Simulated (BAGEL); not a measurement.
**CHClGaNO (SMILES O=C=[N][GaH][Cl]): a chain of runs**

Aim: the energy (HF/def2-SVP), then a single-point energy (NEVPT2(2,2)/def2-SVP) of CHClGaNO. 

Program for the calculation: BAGEL 1.2.2.

1 further run of the same task is left out (set aside as unsound or not needed).

**1. The structure to begin with**

CHClGaNO has 6 atoms, charge 0, and is taken as a singlet. SMILES: `O=C=[N][GaH][Cl]`. One bond was lengthened or shortened from a relaxed shape.

Bond lengths: O1–C2 1.163 Å, C2–N3 1.203 Å, N3–Ga4 1.824 Å, Ga4–Cl5 2.132 Å, Ga4–H6 1.309 Å. Angles: O1–C2–N3 176.4°, C2–N3–Ga4 142.4°, N3–Ga4–Cl5 115.2°, N3–Ga4–H6 121.8°, Cl5–Ga4–H6 123.0°.

**2. A single-point energy at HF/def2-SVP (density fitting with svp-jkfit) (run 1)**

Input file input.json:

```json
{ "bagel": [

{
  "title": "molecule",
  "basis": "svp",
  "df_basis": "svp-jkfit",
  "angstrom": "true",
  "geometry": [
    { "atom": "O", "xyz": [      -0.790719,      -2.415078,      -0.676148 ] },
    { "atom": "C", "xyz": [      -0.782319,      -1.274478,      -0.447048 ] },
    { "atom": "N", "xyz": [      -0.847319,      -0.093178,      -0.227348 ] },
    { "atom": "Ga", "xyz": [       0.157981,       1.335922,       0.296252 ] },
    { "atom": "Cl", "xyz": [       2.206881,       0.906122,       0.698352 ] },
    { "atom": "H", "xyz": [      -0.354900,       2.534400,       0.412700 ] }
  ]
},

{ "title": "hf" },

{ "title": "print", "file": "orbitals.molden", "orbitals": "true" }

]}
```

The run is started by

```console
$ BAGEL_NUM_THREADS=1 BAGEL input.json > input.out
```

The program printed:

```text
* using 1 threads per process

  ===============================================================
  ===============================================================

  *** Geometry ***

  { "atom" : "O", "xyz" : [     -1.494242,     -4.563836,     -1.277735 ] },
  { "atom" : "C", "xyz" : [     -1.478369,     -2.408414,     -0.844798 ] },
  { "atom" : "N", "xyz" : [     -1.601201,     -0.176081,     -0.429625 ] },
  { "atom" : "Ga", "xyz" : [      0.298541,      2.524527,      0.559835 ] },
  { "atom" : "Cl", "xyz" : [      4.170401,      1.712322,      1.319694 ] },
  { "atom" : "H", "xyz" : [     -0.670664,      4.789322,      0.779890 ] },

  Number of auxiliary basis functions:      641

  Since a DF basis is specified, we compute 2- and 3-index integrals:
    o Being stored without compression. Storage requirement is 0.048 GB

  Number of basis functions:       97
  Number of electrons      :       70

    * METHOD: MOLECULE                             0.75

  *** RHF ***

  === Nuclear Repulsion ===
   380.3818454550

      * DIIS with orbital gradients will be used.

  === RHF iteration (svp) ===
      0      -2549.89105580          0.01446135           0.28
      1      -2550.01090189          0.00964423           0.27
      2      -2550.06551235          0.00128036           0.27
      3      -2550.06669258          0.00063495           0.27
      4      -2550.06697849          0.00016114           0.27
      5      -2550.06699725          0.00003459           0.27
      6      -2550.06699877          0.00000987           0.26
      7      -2550.06699896          0.00000350           0.27
      8      -2550.06699897          0.00000170           0.27
      9      -2550.06699897          0.00000070           0.27
     10      -2550.06699897          0.00000038           0.27
     11      -2550.06699897          0.00000019           0.27
     12      -2550.06699897          0.00000007           0.26
     13      -2550.06699897          0.00000003           0.27
     14      -2550.06699897          0.00000001           0.27
     15      -2550.06699897          0.00000001           0.27
    * SCF iteration converged.

    * Permanent dipole moment:
           (    0.294227,    -1.162743,    -0.161362) a.u.

    * METHOD: HF                                   4.87

    * METHOD: PRINT                                0.04

  ===============================================================
```

It took 6 s on 1 thread of Arm Neoverse N1, shared host; peak memory 0.19 GiB.

**3. A single-point energy at NEVPT2(2,2)/def2-SVP (density fitting with svp-jkfit) (run 2)**

Changes to input.json since step 2:

```diff
@@ -6,3 +6,3 @@
   "df_basis": "svp-jkfit",
-  "angstrom": "true",
+  "angstrom": true,
   "geometry": [
@@ -19,3 +19,5 @@
 
-{ "title": "print", "file": "orbitals.molden", "orbitals": "true" }
+{ "title": "nevpt2", "nstate": 1, "nact": 2, "nclosed": 34, "active": [30, 37], "maxiter": 200, "natocc": true, "ncore": 17 },
+
+{ "title": "print", "file": "orbitals.molden", "orbitals": true }
```

The run is started by

```console
$ BAGEL_NUM_THREADS=1 BAGEL input.json > input.out
```

The program printed:

```text
* using 1 threads per process

  ===============================================================
  ===============================================================

  *** Geometry ***

  { "atom" : "O", "xyz" : [     -1.494242,     -4.563836,     -1.277735 ] },
  { "atom" : "C", "xyz" : [     -1.478369,     -2.408414,     -0.844798 ] },
  { "atom" : "N", "xyz" : [     -1.601201,     -0.176081,     -0.429625 ] },
  { "atom" : "Ga", "xyz" : [      0.298541,      2.524527,      0.559835 ] },
  { "atom" : "Cl", "xyz" : [      4.170401,      1.712322,      1.319694 ] },
  { "atom" : "H", "xyz" : [     -0.670664,      4.789322,      0.779890 ] },

  Number of auxiliary basis functions:      641

  Since a DF basis is specified, we compute 2- and 3-index integrals:
    o Being stored without compression. Storage requirement is 0.048 GB

  Number of basis functions:       97
  Number of electrons      :       70

    * METHOD: MOLECULE                             0.78

  *** RHF ***

  === Nuclear Repulsion ===
   380.3818454550

      * DIIS with orbital gradients will be used.

  === RHF iteration (svp) ===
      0      -2549.89105580          0.01446135           0.28
      1      -2550.01090189          0.00964423           0.27
      2      -2550.06551235          0.00128036           0.27
      3      -2550.06669258          0.00063495           0.26
      4      -2550.06697849          0.00016114           0.26
      5      -2550.06699725          0.00003459           0.26
      6      -2550.06699877          0.00000987           0.27
      7      -2550.06699896          0.00000350           0.26
      8      -2550.06699897          0.00000170           0.27
      9      -2550.06699897          0.00000070           0.26
     10      -2550.06699897          0.00000038           0.26
     11      -2550.06699897          0.00000019           0.27
     12      -2550.06699897          0.00000007           0.27
     13      -2550.06699897          0.00000003           0.27
     14      -2550.06699897          0.00000001           0.27
     15      -2550.06699897          0.00000001           0.27
    * SCF iteration converged.

    * Permanent dipole moment:
           (    0.294227,    -1.162743,    -0.161362) a.u.

    * METHOD: HF                                   4.86

    * freezing 17 orbitals
  ---------------------------
      CASSCF calculation
  ---------------------------

    ==== Active orbitals : =====
         Orbital 30
         Orbital 37
    ============================

    * nstate   :      1
    * nclosed  :     34
    * nact     :      2
    * nvirt    :     61
  === CASSCF iteration (svp) ===

    * Using the second-order algorithm

      0  0     -2550.06718792     4.49e-05      0.06

      1  0     -2550.07003413     3.60e-04      1.03

      2  0     -2550.07772399     7.98e-04      1.28

      3  0     -2550.07874531     9.14e-05      1.53

      4  0     -2550.07876980     2.94e-05      1.43

      5  0     -2550.07877059     8.84e-06      1.52

      6  0     -2550.07877064     2.36e-06      1.54

      7  0     -2550.07877064     6.03e-07      1.60

      8  0     -2550.07877064     1.52e-07      1.57

      9  0     -2550.07877064     3.79e-08      1.45

     10  0     -2550.07877064     9.44e-09      1.27

    * Second-order optimization converged. *

     guess   0:   closed 1.                   open ..

  === FCI iteration ===

      0  0     -2550.06688192     6.88e-02      0.00
      1  0     -2550.07876528     1.11e-03      0.00
      2  0 *   -2550.07877064     1.16e-16      0.00

     * ci vector, state   0, <S^2> = 0.0000
       2.     0.9962837998
       .2    -0.0861312390

  === DF-NEVPT2 calculation ===

    * 3-index integral transformation done
    * assembly done

      NEVPT2 correlation energy:   -0.7787854941      0.43

          (+0)     -0.7400849194
          (+0)'    -0.0027109620
          (+1)     -0.0118074475
          (+1)'    -0.0000000000
          (+2)     -0.0001555502
          (-1)     -0.0131980744
          (-1)'     0.0000000000
          (-2)     -0.0108285406

      NEVPT2 total energy:       -2550.8575561318

    * METHOD: NEVPT2                              15.71

    * METHOD: PRINT                                0.04

  ===============================================================
```

Run time: 22 s. Hardware: 1 thread of Arm Neoverse N1, shared host; peak memory 0.2 GiB.

**4. What came out**

| quantity | value |
| --- | --- |
| run 1, HF/def2-SVP: total energy | -2550.06700 Eh |
| run 1, HF/def2-SVP: dipole moment | 3.08 D |
| run 1, HF/def2-SVP: HOMO energy | -12.06 eV |
| run 1, HF/def2-SVP: LUMO energy | 1.19 eV |
| run 1, HF/def2-SVP: HOMO–LUMO gap | 13.25 eV |
| run 2, NEVPT2(2,2)/def2-SVP: total energy | -2550.85756 Eh |
